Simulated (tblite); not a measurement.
# C2H5AlS (SMILES [CH3][Al]1[CH2][S]1): GFN2-xTB

What is the vertical singlet–triplet gap of C2H5AlS at GFN2-xTB? 

The calculation is run with tblite 0.8.0.

18 further runs of the same task are left out: 18 set aside as unsound or not needed.

**1. The molecule**

C2H5AlS: 9 atoms, total charge 0, spin state singlet. As SMILES, `[CH3][Al]1[CH2][S]1`. Geometry: a GFN2-xTB relaxation, a rough one for these elements and not checked as a minimum.

Bond lengths: C1–Al2 1.977 Å, Al2–C3 1.954 Å, Al2–S4 2.163 Å, C1–H5 1.096 Å, C1–H6 1.095 Å, C1–H7 1.095 Å, C3–H8 1.090 Å, C3–H9 1.090 Å. Some angles: C1–Al2–C3 152.8°, C1–Al2–S4 149.2°, C3–Al2–S4 58.0°, Al2–C1–H5 110.9°, Al2–C1–H6 111.5°, Al2–C1–H7 111.4°, Al2–C3–H8 125.3°, Al2–C3–H9 125.4°, H5–C1–H6 108.0°, H5–C1–H7 107.2°. A long bond or contact: C3–S4 2.004 Å.

**2. Energy and forces at GFN2-xTB**

Contents of xtb_job.py:

```python
import json
import numpy as np
from tblite.interface import Calculator

symbols = ["C", "Al", "C", "S", "H", "H", "H", "H", "H"]
numbers = np.array([6, 13, 6, 16, 1, 1, 1, 1, 1])
positions = np.array([  # bohr
    [-0.708685, 2.976715, -1.832052],
    [0.118561, -0.352925, -0.351451],
    [0.565878, -2.660413, 2.497330],
    [1.273619, -4.239336, -0.871920],
    [-1.738416, 2.757791, -3.615689],
    [-1.879389, 4.104958, -0.553198],
    [1.001838, 4.068051, -2.242255],
    [2.290178, -2.865108, 3.605843],
    [-0.923566, -3.789732, 3.363410],
])

calc = Calculator("GFN2-xTB", numbers, positions, charge=0, uhf=0)
calc.set("verbosity", 0)
calc.set("accuracy", 0.1)
calc.add("spin-polarization", 1.0)
res = calc.singlepoint()

print(f"total energy: {res.get('energy'):.8f} Eh")
eps = np.atleast_2d(res.get("orbital-energies")) * 27.211386
occ = np.atleast_2d(res.get("orbital-occupations"))
filled = occ.sum(axis=0) if eps.shape[0] == 1 else occ[0]
homo = np.nonzero(filled > 0.5)[0].max()
print("  MO   occupation   energy/eV")
for i in range(max(0, homo - 4), min(eps.shape[1], homo + 5)):
    print(f"{i + 1:4d} {filled[i]:10.4f} {eps[0, i]:12.4f}")
mu = res.get("dipole") * 2.541746
print(f"|mu|: {np.linalg.norm(mu):.4f} D, components " + " ".join(f"{c:.4f}" for c in mu))
q = res.get("charges")
g = res.get("gradient")
print("atom     charge      dE/dx        dE/dy        dE/dz   (Eh/bohr)")
for i, s in enumerate(symbols):
    print(f"{s:<2}{i + 1:<3} {q[i]:9.4f} {g[i, 0]:12.7f} {g[i, 1]:12.7f} {g[i, 2]:12.7f}")
print(f"gradient norm {np.linalg.norm(g):.6f} Eh/bohr")
out = {k: np.asarray(res.get(k)).tolist() for k in ("energy", "gradient", "charges", "dipole", "orbital-energies", "orbital-occupations")}
out.update(symbols=symbols, positions=(positions * 0.529177210903).tolist())
json.dump(out, open("results.json", "w"))
```

Started as:

```sh
python xtb_job.py
```

The program printed:

```text
total energy: -11.09870025 Eh
  MO   occupation   energy/eV
   7     1.0000     -12.7068
   8     1.0000     -11.7020
   9     1.0000     -10.8728
  10     1.0000      -9.6267
  11     1.0000      -9.5914
  12     0.0000      -6.9480
  13     0.0000      -5.2047
  14     0.0000      -4.9781
  15     0.0000      -4.1256
|mu|: 4.8049 D, components -1.3611 4.5880 0.4295
atom     charge      dE/dx        dE/dy        dE/dz   (Eh/bohr)
C 1     -0.2017   -0.0000705   -0.0002067   -0.0002074
Al2      0.3088   -0.0000119    0.0000271    0.0000484
C 3     -0.1313    0.0000041   -0.0001260    0.0000223
S 4     -0.3303   -0.0000800    0.0000361    0.0000978
H 5      0.0861    0.0001129    0.0000175    0.0001143
H 6      0.0770   -0.0001425    0.0000515    0.0000736
H 7      0.0799    0.0001073    0.0000794    0.0000191
H 8      0.0554    0.0000355    0.0000151   -0.0000637
H 9      0.0561    0.0000450    0.0001061   -0.0001043
gradient norm 0.000480 Eh/bohr
```

It took 0.37 s on 1 thread of Intel Xeon at 2.50GHz (Skylake/Cascade Lake), shared host.

**3. The triplet at the same level**

Contents of input.xyz:

```xyz
9

C     -0.375020     1.575210    -0.969480
Al     0.062740    -0.186760    -0.185980
C      0.299450    -1.407830     1.321530
S      0.673970    -2.243360    -0.461400
H     -0.919930     1.459360    -1.913340
H     -0.994530     2.172250    -0.292740
H      0.530150     2.152720    -1.186550
H      1.211910    -1.516150     1.908130
H     -0.488730    -2.005440     1.779840
```

Contents of script.py:

```python
import json
import numpy as np
from tblite.interface import Calculator
from tblite.interface import symbols_to_numbers

symbols = list(map(str, np.loadtxt("input.xyz", skiprows=2, usecols=0, dtype=str, ndmin=1)))
numbers = np.array(symbols_to_numbers(symbols))
positions = np.loadtxt("input.xyz", skiprows=2, usecols=(1, 2, 3), ndmin=2) / 0.529177210903

tb = Calculator("GFN2-xTB", numbers, positions, charge=0, uhf=2)
tb.set("verbosity", 0)
tb.set("accuracy", 0.1)
tb.add("spin-polarization", 1.0)
res = tb.singlepoint()

print(f"Total energy: {res.get('energy'):.8f} Eh")
eps = np.atleast_2d(res.get("orbital-energies")) * 27.211386
occ = np.atleast_2d(res.get("orbital-occupations"))
filled = occ.sum(axis=0) if eps.shape[0] == 1 else occ[0]
homo = np.nonzero(filled > 0.5)[0].max()
print(f"HOMO {eps[0, homo]:.4f} eV")
if homo + 1 < eps.shape[1]:
    print(f"LUMO {eps[0, homo + 1]:.4f} eV, gap {eps[0, homo + 1] - eps[0, homo]:.4f} eV")
mu = res.get("dipole") * 2.541746
print(f"dipole: {np.linalg.norm(mu):.4f} D, components " + " ".join(f"{c:.4f}" for c in mu))
q = res.get("charges")
g = res.get("gradient")
print("atom     charge      dE/dx        dE/dy        dE/dz   (Eh/bohr)")
for i, s in enumerate(symbols):
    print(f"{s:<2}{i + 1:<3} {q[i]:9.4f} {g[i, 0]:12.7f} {g[i, 1]:12.7f} {g[i, 2]:12.7f}")
print(f"gradient norm {np.linalg.norm(g):.6f} Eh/bohr")
out = {k: np.asarray(res.get(k)).tolist() for k in ("energy", "gradient", "charges", "dipole", "orbital-energies", "orbital-occupations")}
out.update(symbols=symbols, positions=(positions * 0.529177210903).tolist())
json.dump(out, open("results.json", "w"))
```

Started as:

```sh
python script.py
```

The program printed:

```text
Total energy: -10.99215120 Eh
HOMO -7.0588 eV
LUMO -6.1986 eV, gap 0.8602 eV
dipole: 2.0290 D, components -0.4643 1.2873 1.4981
atom     charge      dE/dx        dE/dy        dE/dz   (Eh/bohr)
C 1     -0.2290    0.0017830   -0.0089601    0.0062257
Al2      0.2658    0.0136512   -0.0481280    0.0078712
C 3     -0.1188   -0.0128942    0.0445366    0.0021568
S 4     -0.1791   -0.0073091    0.0284966   -0.0134777
H 5      0.0444    0.0009598   -0.0024595   -0.0000213
H 6      0.0316   -0.0002217   -0.0001946    0.0017309
H 7      0.0407    0.0004002   -0.0019968    0.0006352
H 8      0.0721   -0.0018743   -0.0067089   -0.0028334
H 9      0.0724    0.0055051   -0.0045853   -0.0022875
gradient norm 0.077564 Eh/bohr
```

Run time: 0.37 s. Hardware: 1 thread of Intel Xeon at 2.50GHz (Skylake/Cascade Lake), shared host.

**4. Summary of results**

Level: GFN2-xTB.

| quantity | value |
| --- | --- |
| singlet: total energy | -11.09870 Eh |
| singlet: dipole moment | 4.80 D |
| singlet: HOMO energy | -9.59 eV |
| singlet: LUMO energy | -6.95 eV |
| singlet: HOMO–LUMO gap | 2.64 eV |
| singlet: largest force on an atom | 0.015 eV/Å |
| triplet: total energy | -10.99215 Eh |
| triplet: dipole moment | 2.03 D |
| triplet: HOMO energy (as the program lists it) | -7.06 eV |
| triplet: LUMO energy (as the program lists it) | -6.20 eV |
| triplet: largest force on an atom | 2.604 eV/Å |
| vertical energy of the triplet above the singlet | 2.899 eV |

In words: At this shape the triplet lies 2.90 eV (67 kcal/mol) above the singlet.
